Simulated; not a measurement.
# GaSbH2: the cost of one run

Method: DFT PBE+D3(BJ), scalar-relativistic, plane waves, PAW.

11 further runs of the same task are left out: 11 set aside as unsound or not needed.

**1. The system as given**

Symmetry: Cm, No. 8, monoclinic system. Conventional cell: a = 7.533 Å, b = 4.349 Å, c = 18.705 Å, α = 90.00°, β = 90.00°, γ = 90.00°. Ga (site symmetry m) has 1 H at 1.43 Å as nearest neighbours. Around Sb (site symmetry m) lie 1 H at 2.02 Å. H (site symmetry m) has 1 H at 0.65 Å as nearest neighbours.

As a file:

```cif
data_structure
_symmetry_space_group_name_H-M 'P 1'
_symmetry_Int_Tables_number 1
_cell_length_a 4.3492
_cell_length_b 4.3492
_cell_length_c 18.7051
_cell_angle_alpha 90.000
_cell_angle_beta 90.000
_cell_angle_gamma 120.000
_cell_volume 306.41
loop_
_atom_site_label
_atom_site_type_symbol
_atom_site_fract_x
_atom_site_fract_y
_atom_site_fract_z
_atom_site_occupancy
Ga1 Ga 0.33333 0.66667 0.25154 1
Sb1 Sb 0.66667 0.33333 0.21384 1
H1 H 0.08629 0.54314 0.30982 1
H2 H 0.91371 0.45686 0.30982 1
```

This is the geometry of the first run shown, built on a cell relaxed beforehand with the same method.

**2. Plan of the line**

Atoms count from 1 in the order of the input.

H2 lies flat over one site of a rigid substrate while its bond length and height are varied.

First coordinate, distance H3-H4: 8 values from 0.650 to 2.542 Å. Second coordinate, height of the H2 axis above the plane of Ga1: 9 values from 0.45 to 3.60 Å.

Nothing else is relaxed. Points are written as (first, second).

**3. Grid point (0.650 Å, 1.09 Å)**

A dipole layer in the vacuum cancels the field that periodic copies would set up if the slab's two faces differ.

input.yaml

```yaml
crystal:
  lattice:
    - [4.3491655207, 0.0, 0.0]
    - [-2.1745827604, 3.7664878262, 0.0]
    - [0.0, 0.0, 18.7051453226]
  atoms:
    - { symbol: Ga, position: [0.3333333333, 0.6666666667, 0.2515428371] }
    - { symbol: Sb, position: [0.6666666667, 0.3333333333, 0.2138449037] }
    - { symbol: H, position: [0.0862872827, 0.5431439854, 0.3098155733] }
    - { symbol: H, position: [-0.0862872827, 0.4568560146, 0.3098155733] }
basis:
  ecutwfc: 420
kpoints:
  mp_grid: { grid: [6, 6, 1] }
hamiltonian:
  xc: pbe
  pseudopotentials: { kind: paw, paw: { folder: soft_1 } }
  dispersion: d3bj
scf:
  occupations: { method: gaussian, width: 0.05 }
output:
  forces: true
  eigenvalues: true
efield:
  axis: 3
  dipole_correction: true
  ramp_width: 0.04
```

Launch:

```
dft run input.yaml --threads 1 --pin off --max-ram 3072MiB --backend cpu --events-out ev --progress --plain --runs-dir out
```

**Question.** How long does this run take on 1 thread of Arm Neoverse V1, shared host, and how much memory does it need?

About 8 s, with a peak of 0.42 GiB.
